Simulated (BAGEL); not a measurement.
**CH6B2O (SMILES BOBC) at HF/3-21G (density fitting with qzvpp-jkfit)**

What is the energy change on altering one bond length of CH6B2O at HF/3-21G (density fitting with qzvpp-jkfit)? 

The results are computed with BAGEL 1.2.2.

### Step 1. The system as given

CH6B2O: 10 atoms, total charge 0, spin state singlet. SMILES: `BOBC`. Geometry: a GFN2-xTB relaxation, a rough one for these elements and not checked as a minimum.

Bond lengths: B1–O2 1.295 Å, O2–B3 1.300 Å, B3–C4 1.595 Å, B1–H5 1.181 Å, B1–H6 1.181 Å, B3–H7 1.183 Å, C4–H8 1.088 Å, C4–H9 1.088 Å, C4–H10 1.087 Å. Some angles: B1–O2–B3 178.9°, O2–B3–C4 121.0°, O2–B1–H5 119.5°, O2–B1–H6 119.6°, O2–B3–H7 118.6°, C4–B3–H7 120.3°, B3–C4–H8 110.5°, B3–C4–H9 111.0°, B3–C4–H10 112.8°, H5–B1–H6 120.9°.

### Step 2. A single-point energy at HF/3-21G (density fitting with qzvpp-jkfit)

job.json

```json
{ "bagel": [

{
  "title": "molecule",
  "basis": "3-21g",
  "df_basis": "qzvpp-jkfit",
  "angstrom": "true",
  "geometry": [
    { "atom": "B", "xyz": [      -0.622020,       1.579280,      -1.217860 ] },
    { "atom": "O", "xyz": [       0.083870,       0.724090,      -0.548100 ] },
    { "atom": "B", "xyz": [       0.771530,      -0.146190,       0.129650 ] },
    { "atom": "C", "xyz": [       0.047090,      -1.282350,       0.983600 ] },
    { "atom": "H", "xyz": [      -0.926830,       1.336720,      -2.332620 ] },
    { "atom": "H", "xyz": [      -0.948470,       2.592650,      -0.707130 ] },
    { "atom": "H", "xyz": [       1.952100,      -0.084060,       0.098920 ] },
    { "atom": "H", "xyz": [       0.309780,      -2.268620,       0.606340 ] },
    { "atom": "H", "xyz": [       0.369300,      -1.255080,       2.022090 ] },
    { "atom": "H", "xyz": [      -1.036350,      -1.196450,       0.965110 ] }
  ]
},

{
  "title": "hf"
},

{
  "title": "print",
  "file": "orbitals.molden",
  "orbitals": "true"
}

]}
```

Run with:

```
$ BAGEL_NUM_THREADS=1 BAGEL job.json > job.out
```

What it wrote:

```text
* using 1 threads per process

  ===============================================================
  ===============================================================

  *** Geometry ***

  { "atom" : "B", "xyz" : [     -1.175447,      2.984407,     -2.301422 ] },
  { "atom" : "O", "xyz" : [      0.158491,      1.368332,     -1.035759 ] },
  { "atom" : "B", "xyz" : [      1.457980,     -0.276259,      0.245003 ] },
  { "atom" : "C", "xyz" : [      0.088987,     -2.423290,      1.858735 ] },
  { "atom" : "H", "xyz" : [     -1.751455,      2.526035,     -4.408013 ] },
  { "atom" : "H", "xyz" : [     -1.792349,      4.899398,     -1.336282 ] },
  { "atom" : "H", "xyz" : [      3.688934,     -0.158850,      0.186932 ] },
  { "atom" : "H", "xyz" : [      0.585399,     -4.287070,      1.145817 ] },
  { "atom" : "H", "xyz" : [      0.697876,     -2.371757,      3.821196 ] },
  { "atom" : "H", "xyz" : [     -1.958418,     -2.260963,      1.823794 ] },

  Number of auxiliary basis functions:      410

  Since a DF basis is specified, we compute 2- and 3-index integrals:
    o Being stored without compression. Storage requirement is 0.008 GB

  Number of basis functions:       48
  Number of electrons      :       30

    * METHOD: MOLECULE                             0.10

  *** RHF ***

  === Nuclear Repulsion ===
   100.9627290783

      * DIIS with orbital gradients will be used.

  === RHF iteration (3-21g) ===
      0       -164.65210669          0.02527897           0.01
      1       -164.73463001          0.01382729           0.01
      2       -164.75886825          0.00221820           0.01
      3       -164.75993041          0.00055997           0.01
      4       -164.75999264          0.00007359           0.01
      5       -164.75999510          0.00001344           0.01
      6       -164.75999516          0.00000335           0.01
      7       -164.75999516          0.00000066           0.01
      8       -164.75999516          0.00000014           0.01
      9       -164.75999516          0.00000004           0.01
     10       -164.75999516          0.00000002           0.01
     11       -164.75999516          0.00000000           0.01
    * SCF iteration converged.

    * Permanent dipole moment:
           (    0.014615,     0.139469,    -0.100808) a.u.

    * METHOD: HF                                   0.23

    * METHOD: PRINT                                0.00

  ===============================================================
```

Wall time 0.46 s (1 thread of Arm Neoverse V2, shared host).

### Step 3. The distorted shape

job.json

```json
{ "bagel" : [

{
  "title" : "molecule",
  "basis" : "3-21g",
  "df_basis" : "qzvpp-jkfit",
  "angstrom" : true,
  "geometry" : [
    { "atom" : "B", "xyz" : [      -1.186720,       2.263417,      -1.753656 ] },
    { "atom" : "O", "xyz" : [       0.083870,       0.724090,      -0.548100 ] },
    { "atom" : "B", "xyz" : [       0.771530,      -0.146190,       0.129650 ] },
    { "atom" : "C", "xyz" : [       0.047090,      -1.282350,       0.983600 ] },
    { "atom" : "H", "xyz" : [      -1.491530,       2.020857,      -2.868416 ] },
    { "atom" : "H", "xyz" : [      -1.513170,       3.276787,      -1.242926 ] },
    { "atom" : "H", "xyz" : [       1.952100,      -0.084060,       0.098920 ] },
    { "atom" : "H", "xyz" : [       0.309780,      -2.268620,       0.606340 ] },
    { "atom" : "H", "xyz" : [       0.369300,      -1.255080,       2.022090 ] },
    { "atom" : "H", "xyz" : [      -1.036350,      -1.196450,       0.965110 ] }
  ]
},

{
  "title" : "hf"
},

{
  "title" : "print",
  "file" : "orbitals.molden",
  "orbitals" : true
}

]}
```

Run with:

```
$ BAGEL_NUM_THREADS=1 BAGEL job.json > job.out
```

What it wrote:

```text
* using 1 threads per process

  ===============================================================
  ===============================================================

  *** Geometry ***

  { "atom" : "B", "xyz" : [     -2.242576,      4.277238,     -3.313930 ] },
  { "atom" : "O", "xyz" : [      0.158491,      1.368332,     -1.035759 ] },
  { "atom" : "B", "xyz" : [      1.457980,     -0.276259,      0.245003 ] },
  { "atom" : "C", "xyz" : [      0.088987,     -2.423290,      1.858735 ] },
  { "atom" : "H", "xyz" : [     -2.818583,      3.818866,     -5.420521 ] },
  { "atom" : "H", "xyz" : [     -2.859477,      6.192230,     -2.348790 ] },
  { "atom" : "H", "xyz" : [      3.688934,     -0.158850,      0.186932 ] },
  { "atom" : "H", "xyz" : [      0.585399,     -4.287070,      1.145817 ] },
  { "atom" : "H", "xyz" : [      0.697876,     -2.371757,      3.821196 ] },
  { "atom" : "H", "xyz" : [     -1.958418,     -2.260963,      1.823794 ] },

  Number of auxiliary basis functions:      410

  Since a DF basis is specified, we compute 2- and 3-index integrals:
    o Being stored without compression. Storage requirement is 0.008 GB

  Number of basis functions:       48
  Number of electrons      :       30

    * METHOD: MOLECULE                             0.10

  *** RHF ***

  === Nuclear Repulsion ===
    88.7854398401

      * DIIS with orbital gradients will be used.

  === RHF iteration (3-21g) ===
      0       -164.33243236          0.03374953           0.01
      1       -164.36288141          0.03628564           0.01
      2       -164.55587216          0.00383049           0.01
      3       -164.55961877          0.00124422           0.01
      4       -164.56017170          0.00044685           0.01
      5       -164.56032076          0.00020280           0.01
      6       -164.56037207          0.00006809           0.01
      7       -164.56037771          0.00001659           0.01
      8       -164.56037790          0.00000447           0.01
      9       -164.56037792          0.00000231           0.01
     10       -164.56037792          0.00000131           0.01
     11       -164.56037792          0.00000061           0.01
     12       -164.56037792          0.00000030           0.01
     13       -164.56037792          0.00000013           0.01
     14       -164.56037792          0.00000005           0.01
     15       -164.56037792          0.00000001           0.01
     16       -164.56037792          0.00000001           0.01
    * SCF iteration converged.

    * Permanent dipole moment:
           (    1.501567,    -1.804412,     1.416918) a.u.

    * METHOD: HF                                   0.31

    * METHOD: PRINT                                0.00

  ===============================================================
```

Run time: 0.54 s. Hardware: 1 thread of Arm Neoverse V2, shared host.

### Step 4. Outcome

Level: HF/3-21G (density fitting with qzvpp-jkfit).

```
                                                         quantity          value
                                        first shape: total energy  -164.76000 Eh
                                       first shape: dipole moment         0.44 D
                                         first shape: HOMO energy      -11.82 eV
                                         first shape: LUMO energy        3.72 eV
                                       first shape: HOMO–LUMO gap       15.54 eV
                                    distorted shape: total energy  -164.56038 Eh
                                   distorted shape: dipole moment         6.97 D
                                     distorted shape: HOMO energy       -8.92 eV
                                     distorted shape: LUMO energy       -0.11 eV
                                   distorted shape: HOMO–LUMO gap        8.81 eV
energy change with the B1–O2 bond stretched from 1.295 to 2.332 Å       5.432 eV
```

**Reading.** One bond (distorted shape) is far stretched, which a spin-restricted single reference describes badly; a broken-symmetry solution may lie lower. With the B1–O2 bond stretched from 1.295 to 2.332 Å the energy rises by 5.43 eV (524 kJ/mol). The first shape isn't relaxed at this level, so the change isn't measured from a minimum. A restricted reference can't describe the breaking bond well at this length.
